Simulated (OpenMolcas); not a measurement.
# Er³⁺ in CaF2: CASSCF levels and susceptibility

Which state of Er³⁺ lies lowest among these ligands, how large is the field, and what χT follows?

Method: state-averaged CASSCF, spin-orbit coupling by RASSI with atomic mean-field integrals. Code: OpenMolcas 26.06.

3 further runs of the same task are left out: 3 set aside as unsound or not needed.

### 1 The system

| Quantity | Value |
| --- | --- |
| Species | Er³⁺ (erbium, Z = 68, 65 electrons) |
| Basis | ANO-RCC-VDZP [7s6p4d2f1g], 180 functions with the ligands |
| Scalar Hamiltonian | DKH2, point nucleus |
| Inactive shells | 1s 2s 2p 3s 3p 3d 4s 4p 4d 5s 5p of the metal, and all ligand shells |
| Active space | 11 electrons in 7 orbitals (4f) |
| Some configurations of this space | 4f11 |
| Orbitals | optimised for the highest spin of each parity, averaged over all roots |

The outer shells:

4f11
```
4f [↑↓][↑↓][↑↓][↑↓][↑ ][↑ ][↑ ]
```

Er³⁺ is taken with its 8 nearest fluoride ions at 2.435 Å, on the cation site of CaF2 (a = 5.46294 Å). The rest of the host is ab initio model potentials to 7.6 Å and point charges beyond; the distance is set by hand, nothing relaxes, and no local charge compensation is placed. Ligand basis ANO-RCC-VDZP.

```xyz
21

Er    0.0000    0.0000    0.0000
F     1.4058    1.4058    1.4058
F     1.4058    1.4058   -1.4058
F     1.4058   -1.4058    1.4058
F     1.4058   -1.4058   -1.4058
F    -1.4058    1.4058    1.4058
F    -1.4058    1.4058   -1.4058
F    -1.4058   -1.4058    1.4058
F    -1.4058   -1.4058   -1.4058
Ca    0.0000    2.7315   -2.7315
Ca    0.0000   -2.7315    2.7315
Ca    0.0000    2.7315    2.7315
Ca    0.0000   -2.7315   -2.7315
Ca    2.7315   -2.7315    0.0000
Ca   -2.7315    2.7315    0.0000
Ca    2.7315    0.0000   -2.7315
Ca   -2.7315    0.0000    2.7315
Ca    2.7315    0.0000    2.7315
Ca   -2.7315    0.0000   -2.7315
Ca    2.7315    2.7315    0.0000
Ca   -2.7315   -2.7315    0.0000
```

The work runs as a chain of OpenMolcas steps in one folder; each step below is one input file. Labels, J, g values, rates, χT and fits are worked out afterwards by a script from the matrices that RASSI stores.

### 2 One- and two-electron integrals

Contents of a.inp:

```
&GATEWAY
Basis set
Er.ANO-RCC-VDZP.
Er1 0.0 0.0 0.0 Angstrom
End of basis
Basis set
F.ANO-RCC-VDZP.
L1 1.405848 1.405848 1.405848 Angstrom
L2 1.405848 1.405848 -1.405848 Angstrom
L3 1.405848 -1.405848 1.405848 Angstrom
L4 1.405848 -1.405848 -1.405848 Angstrom
End of basis
Basis set
Ca.EMB-AIMP.Pascual.0s.0s.ECP.CaF2.
PseudoCharge
* 21 symmetry-unique lattice sites within 7.6 angstrom
End of basis
Basis set
F.EMB-AIMP.Pascual.0s.0s.ECP.CaF2.
PseudoCharge
* 40 symmetry-unique lattice sites within 7.6 angstrom
End of basis
Symmetry
XYZ
AngMom=0.0 0.0 0.0
AMFI
RICD
XField
1348 Angstrom 0
* Evjen-weighted lattice charges
&SEWARD
```

Run with:

```console
OMP_NUM_THREADS=1 MOLCAS_MEM=2457 MOLCAS_PROJECT=a pymolcas a.inp > a.log
```

Log:

```text
Basis set label: ER.ANO-RCC...7S6P4D2F1G.

      Electronic valence basis set:
      ------------------
      Associated Effective Charge  68.000000 au
      Associated Actual Charge     68.000000 au
      Nuclear Model: Point charge

      Shell  nPrim  nBasis  Cartesian Spherical Contaminant
         s      25       7        X
         p      22       6        X
         d      15       4                 X
         f      11       2                 X
         g       4       1                 X
                  Relativistic Douglas-Kroll-Hess integrals:
                    - DKH order of Hamiltonian: 2
                    - DKH order of Properties : 0
                  Atomic mean-field integrals
```

### 3 Reference wave functions, quartets, 35 roots

Contents of a.inp:

```
&RASSCF
FileOrb=start.orb
Symmetry=2
Spin=4
nActEl=11 0 0
Inactive=35 32
Ras2=0 7
CIRoot=35 35 1
SDav=35
CIMx=300
Iter=150 100
PrWF=0.3
OrbListing=Nothing
MaxOrb=0
LevShft=1.0
>>> COPY $Project.JobIph JOB001
```

Run with:

```console
OMP_NUM_THREADS=1 MOLCAS_MEM=2457 MOLCAS_PROJECT=a pymolcas a.inp > a.log
```

start.orb holds start orbitals that the driver prepared beforehand, or those of the step before.

Log, cut to the lines that bear on the results:

```text
[...]
      Number of active orbitals                  7
[...]
      Spin quantum number                      1.5
[...]
      Active orbitals                            0   7
[...]
      Number of CSFs                            35
      Number of root(s) required                35
[...]
      Convergence after 18 iterations
[...]
      Natural orbitals and occupation numbers for root  1
      sym 2:   1.965987   1.256192   1.806887   1.222679   1.747231   1.097895   1.903131
      Natural orbitals and occupation numbers for root  2
      sym 2:   1.913277   1.987784   1.215910   1.740727   1.261035   1.096616   1.784651
      Natural orbitals and occupation numbers for root  3
      sym 2:   1.968986   1.095758   1.805083   1.259732   1.223788   1.743110   1.903542
::    RASSCF root number  1 Total energy: -13872.79466962
::    RASSCF root number  2 Total energy: -13872.79466962
::    RASSCF root number  3 Total energy: -13872.79466962
[...]
::    RASSCF root number 27 Total energy: -13872.66340438
::    RASSCF root number 28 Total energy: -13872.66340438
::    RASSCF root number 29 Total energy: -13872.66319432
::    RASSCF root number 30 Total energy: -13872.66319432
```

### 4 Reference wave functions, doublets, 112 roots

Contents of a.inp:

```
&RASSCF
FileOrb=start.orb
Symmetry=2
Spin=2
nActEl=11 0 0
Inactive=35 32
Ras2=0 7
CIRoot=112 112 1
SDav=112
CIMx=300
Iter=150 100
PrWF=0.3
OrbListing=Nothing
MaxOrb=0
CIOnly
LevShft=1.0
>>> COPY $Project.JobIph JOB002
```

Run with:

```console
OMP_NUM_THREADS=1 MOLCAS_MEM=2457 MOLCAS_PROJECT=a pymolcas a.inp > a.log
```

Log, cut to the lines that bear on the results:

```text
[...]
      Number of active orbitals                  7
[...]
      Spin quantum number                      0.5
[...]
      Active orbitals                            0   7
[...]
      Number of CSFs                           112
      Number of root(s) required               112
[...]
      Natural orbitals and occupation numbers for root  1
      sym 2:   1.609438   1.559205   1.607231   1.514137   1.568698   1.552215   1.589076
      Natural orbitals and occupation numbers for root  2
      sym 2:   1.603447   1.607144   1.510993   1.571601   1.562165   1.552752   1.591897
      Natural orbitals and occupation numbers for root  3
      sym 2:   1.600945   1.604385   1.578923   1.594800   1.510573   1.552777   1.557597
::    RASSCF root number  1 Total energy: -13872.71268336
::    RASSCF root number  2 Total energy: -13872.71268336
::    RASSCF root number  3 Total energy: -13872.71268336
[...]
::    RASSCF root number 27 Total energy: -13872.67118787
::    RASSCF root number 28 Total energy: -13872.67095301
::    RASSCF root number 29 Total energy: -13872.67095301
::    RASSCF root number 30 Total energy: -13872.67095301
```

CIOnly: the orbitals of an earlier block are kept, and only the CI is solved.

### 5 State interaction with spin-orbit coupling

Contents of a.inp:

```
&RASSI
NrOfJobIphs=2 30 35
1 2 3 4 5 6 7 8 9 10 11 12 13 14 15 16 17 18 19 20 21 22 23 24 25 26 27
28 29 30
1 2 3 4 5 6 7 8 9 10 11 12 13 14 15 16 17 18 19 20 21 22 23 24 25 26 27
28 29 30 31 32 33 34 35
IphNames
JOB001
JOB002
EJob
SpinOrbit
DIPRint=1.0
SOCoupling=1000.0
Subsets=2
Property=9
'ANGMOM' 1 'ANGMOM' 2 'ANGMOM' 3 'MLTPL  1' 1 'MLTPL  1' 2 'MLTPL  1' 3
'AMFI' 1 'AMFI' 2 'AMFI' 3
SOProperty=3
'ANGMOM' 1 'ANGMOM' 2 'ANGMOM' 3
```

Run with:

```console
OMP_NUM_THREADS=1 MOLCAS_MEM=2457 MOLCAS_PROJECT=a pymolcas a.inp > a.log
```

Log:

```text
SPIN-FREE ENERGIES:
  (Shifted by EMIN (a.u.) =     -13872.7946696198)

 SF State       Relative EMIN(au)   Rel lowest level(eV)    D:o, cm**(-1)

     1             0.0000000000        0.0000000000              0.0000
     2             0.0000000000        0.0000000000              0.0000
     3             0.0000000000        0.0000000000              0.0000
     4             0.0002865559        0.0077975828             62.8917
     5             0.0002865559        0.0077975828             62.8917
     6             0.0015506999        0.0421966942            340.3393
     7             0.0015506999        0.0421966942            340.3393
     8             0.0015506999        0.0421966942            340.3393
     9             0.0017362299        0.0472452217            381.0584
    10             0.0017543595        0.0477385545            385.0374
    11             0.0017543595        0.0477385545            385.0374
    12             0.0017543595        0.0477385545            385.0374
    13             0.0021890256        0.0595664198            480.4356
    31             0.0819862384        2.2309591987          17993.8994
    32             0.0819862384        2.2309591987          17993.8994
    33             0.0819862384        2.2309591987          17993.8994
    34             0.0820108496        2.2316289043          17999.3010
    35             0.0820108496        2.2316289043          17999.3010
    36             0.0821464345        2.2353183579          18029.0584
    37             0.0821464345        2.2353183579          18029.0584
    38             0.0821464345        2.2353183579          18029.0584
    39             0.0822432181        2.2379519742          18050.3000
    40             0.0822432181        2.2379519742          18050.3000
    41             0.0822432181        2.2379519742          18050.3000
    14             0.0833188007        2.2672200664          18286.3631
    15             0.0833188007        2.2672200664          18286.3631
    16             0.0833188007        2.2672200664          18286.3631
    17             0.0834334372        2.2703394853          18311.5229
    18             0.0834334372        2.2703394853          18311.5229
    19             0.0834334372        2.2703394853          18311.5229
    20             0.0835602122        2.2737892085          18339.3468
    21             0.0848515353        2.3089279019          18622.7594
    42             0.1087201038        2.9584247368          23861.3047
    43             0.1087201038        2.9584247368          23861.3047
    44             0.1087201038        2.9584247368          23861.3047
    45             0.1089850335        2.9656338408          23919.4500
    46             0.1089850335        2.9656338408          23919.4500
    47             0.1091514553        2.9701624096          23955.9754
    48             0.1091514553        2.9701624096          23955.9754
    49             0.1091514553        2.9701624096          23955.9754
Eigenvalues of complex Hamiltonian:
   -----------------------------------
  (Shifted by EMIN (a.u.) =     -13872.7946696198)

 SO State       Relative EMIN(au)   Rel lowest level(eV)    D:o, cm**(-1)

     1            -0.0364946253        0.0000000000              0.0000
     2            -0.0364946253        0.0000000000              0.0000
     3            -0.0362973984        0.0053668179             43.2863
     4            -0.0362973984        0.0053668179             43.2863
     5            -0.0362973984        0.0053668173             43.2863
     6            -0.0362973984        0.0053668173             43.2863
     7            -0.0362925488        0.0054987818             44.3507
     8            -0.0362925488        0.0054987818             44.3507
     9            -0.0352226486        0.0346122506            279.1666
    10            -0.0352226485        0.0346122508            279.1666
    11            -0.0352226486        0.0346122506            279.1666
    12            -0.0352226485        0.0346122508            279.1666
    13            -0.0350773379        0.0385663539            311.0586
    14            -0.0350773379        0.0385663539            311.0586
    15            -0.0350773380        0.0385663533            311.0586
    16            -0.0350773380        0.0385663533            311.0586
    17            -0.0058475092        0.8339505144           6726.2645
    18            -0.0058475092        0.8339505144           6726.2645
    19            -0.0058475092        0.8339505143           6726.2645
    20            -0.0058475092        0.8339505143           6726.2645
    21            -0.0058174707        0.8347679027           6732.8572
    22            -0.0058174707        0.8347679027           6732.8572
    23            -0.0052308495        0.8507306793           6861.6057
    24            -0.0052308495        0.8507306793           6861.6057
    25            -0.0051942661        0.8517261649           6869.6348
    26            -0.0051942661        0.8517261653           6869.6348
    27            -0.0051942661        0.8517261653           6869.6348
    28            -0.0051942661        0.8517261649           6869.6348
    29            -0.0051266768        0.8535653625           6884.4689
    30            -0.0051266768        0.8535653625           6884.4689
    31             0.0129953859        1.3466918109          10861.8020
    32             0.0129953859        1.3466918107          10861.8020
    33             0.0129953859        1.3466918109          10861.8020
    34             0.0129953859        1.3466918107          10861.8020
    35             0.0133305152        1.3558111433          10935.3543
    36             0.0133305152        1.3558111433          10935.3543
    37             0.0134001981        1.3577073116          10950.6480
    38             0.0134001981        1.3577073116          10950.6480
    39             0.0134001981        1.3577073118          10950.6480
    40             0.0134001981        1.3577073118          10950.6480
    41             0.0134580191        1.3592807020          10963.3382
Weights of the five most important spin-orbit-free states for each spin-orbit state.

 SO State  Total energy (au)           Spin-free states, spin, and weights
 -------------------------------------------------------------------------------------------------------
    1        -0.036495       1 1.5  0.2393    2 1.5  0.2393    3 1.5  0.2393    5 1.5  0.0422    4 1.5  0.0422
    2        -0.036495       1 1.5  0.2393    2 1.5  0.2393    3 1.5  0.2393    5 1.5  0.0422    4 1.5  0.0422
    3        -0.036297       3 1.5  0.2209    5 1.5  0.1519    4 1.5  0.1519    2 1.5  0.1180    1 1.5  0.0847
    4        -0.036297       3 1.5  0.2198    5 1.5  0.1519    4 1.5  0.1519    2 1.5  0.1209    1 1.5  0.0828
    5        -0.036297       1 1.5  0.1996    2 1.5  0.1614    5 1.5  0.1519    4 1.5  0.1519    3 1.5  0.0626
    6        -0.036297       1 1.5  0.1977    2 1.5  0.1644    5 1.5  0.1519    4 1.5  0.1519    3 1.5  0.0614
    7        -0.036293       4 1.5  0.2515    5 1.5  0.2515    2 1.5  0.0822    1 1.5  0.0822    3 1.5  0.0822
    8        -0.036293       4 1.5  0.2515    5 1.5  0.2515    2 1.5  0.0822    3 1.5  0.0822    1 1.5  0.0822
    9        -0.035223       6 1.5  0.2464    9 1.5  0.2240    7 1.5  0.1376    8 1.5  0.1103   11 1.5  0.0885
   10        -0.035223       9 1.5  0.2240    8 1.5  0.2192    7 1.5  0.1919   12 1.5  0.0963    6 1.5  0.0831
   11        -0.035223       6 1.5  0.2464    9 1.5  0.2240    7 1.5  0.1376    8 1.5  0.1103   11 1.5  0.0885
   12        -0.035223       9 1.5  0.2240    8 1.5  0.2192    7 1.5  0.1919   12 1.5  0.0963    6 1.5  0.0831
```

These steps took 60 s in all on 1 thread of Arm Neoverse V1, shared host.

Spin-free states, with their symmetry labels:

```tsv
state	degeneracy	E (cm-1)
4T2	3	0
4E	2	63
4T1	3	340
4A1	1	381
4T2	3	385
4A2	1	480
2T1	3	17994
2E	2	17999
2T1	3	18029
2T2	3	18050
4T1	3	18286
4T2	3	18312
4A1	1	18339
4A2	1	18623
2T2	3	23861
2E	2	23919
2T1	3	23956
2A1	1	23987
```

With spin-orbit coupling:

```json
{"E (cm-1)": "0.0", "Degeneracy": "2", "Label": "Γ7", "2S+1": "4", "g": "6.80 6.80 6.80"}
{"E (cm-1)": "43.3", "Degeneracy": "4", "Label": "Γ8", "2S+1": "4", "g": ""}
{"E (cm-1)": "44.4", "Degeneracy": "2", "Label": "Γ6", "2S+1": "4", "g": "5.97 5.98 5.98"}
{"E (cm-1)": "279.2", "Degeneracy": "4", "Label": "Γ8", "2S+1": "4", "g": ""}
{"E (cm-1)": "311.1", "Degeneracy": "4", "Label": "Γ8", "2S+1": "4", "g": ""}
{"E (cm-1)": "6726", "Degeneracy": "4", "Label": "Γ8", "2S+1": "4", "g": ""}
{"E (cm-1)": "6733", "Degeneracy": "2", "Label": "Γ7", "2S+1": "4", "g": "3.38 3.38 3.38"}
{"E (cm-1)": "6862", "Degeneracy": "2", "Label": "Γ7", "2S+1": "4", "g": "4.05 4.05 4.05"}
{"E (cm-1)": "6870", "Degeneracy": "4", "Label": "Γ8", "2S+1": "4", "g": ""}
{"E (cm-1)": "6884", "Degeneracy": "2", "Label": "Γ6", "2S+1": "4", "g": "5.50 5.50 5.50"}
{"E (cm-1)": "10862", "Degeneracy": "4", "Label": "Γ8", "2S+1": "4", "g": ""}
{"E (cm-1)": "10935", "Degeneracy": "2", "Label": "Γ7", "2S+1": "4", "g": "3.54 3.54 3.54"}
{"E (cm-1)": "10951", "Degeneracy": "4", "Label": "Γ8", "2S+1": "4", "g": ""}
{"E (cm-1)": "10963", "Degeneracy": "2", "Label": "Γ6", "2S+1": "4", "g": "3.57 3.57 3.57"}
{"E (cm-1)": "13396", "Degeneracy": "2", "Label": "Γ6", "2S+1": "4", "g": "2.89 2.89 2.89"}
{"E (cm-1)": "13576", "Degeneracy": "4", "Label": "Γ8", "2S+1": "4", "g": ""}
{"E (cm-1)": "13669", "Degeneracy": "4", "Label": "Γ8", "2S+1": "4", "g": ""}
{"E (cm-1)": "19048", "Degeneracy": "2", "Label": "Γ6", "2S+1": "4", "g": "4.44 4.44 4.44"}
{"E (cm-1)": "19049", "Degeneracy": "4", "Label": "Γ8", "2S+1": "4", "g": ""}
{"E (cm-1)": "19125", "Degeneracy": "4", "Label": "Γ8", "2S+1": "4", "g": ""}
{"E (cm-1)": "22871", "Degeneracy": "2", "Label": "Γ6", "2S+1": "2", "g": "4.03 4.03 4.03"}
{"E (cm-1)": "22877", "Degeneracy": "4", "Label": "Γ8", "2S+1": "2", "g": ""}
{"E (cm-1)": "22940", "Degeneracy": "4", "Label": "Γ8", "2S+1": "2", "g": ""}
{"E (cm-1)": "22963", "Degeneracy": "2", "Label": "Γ7", "2S+1": "2", "g": "4.02 4.02 4.02"}
```

The table of states holds 18 of 28 computed; the rest, higher up, is left out. Principal g values are given for doublets only; a zero marks a field direction without first-order Zeeman splitting.

Powder χT (cm³ K/mol): 4.72 at 2 K, 5.30 at 5 K, 6.28 at 10 K, 8.04 at 20 K, 9.91 at 50 K, 10.58 at 100 K, 10.88 at 150 K, 11.06 at 200 K, 11.16 at 250 K, 11.23 at 300 K.

The orbitals of the open shell are 100 to 100 % metal; the Mulliken charge of the metal is +2.31 e.

Stevens parameters of the J = 15/2 multiplet, 311 cm⁻¹ wide (cm⁻¹): B40 = -5.566e-03, B44 = -2.783e-02, B60 = 3.996e-05, B64 = -8.395e-04.

### 6 Summary of results

| quantity | value |
| --- | --- |
| method | CASSCF |
| spin-free ground state | 4T2, 3-fold in its orbital part |
| first state of the same spin within the active space | 4E at 62.9 cm⁻¹ |
| lowest level | 2-fold Γ7, g = 6.80, 6.80, 6.80 |
| next level | 43.3 cm⁻¹ |
| χT at 300 K | 11.23 cm³ K/mol |
| effective moment at 300 K | 9.48 μB |

**Reading.** The spin-free ground state (4T2) is 3-fold and keeps the highest spin of the shell. The doublets rest on orbitals optimised for another spin in at least one step, which raises them against the optimised states. Not all states of the active space went into the spin-orbit step. High states of lower spin are left out of the spin-orbit mixing, and CASSCF puts spin-flip levels too high. Spin-orbit splittings of 6p shells come out too small at this level.
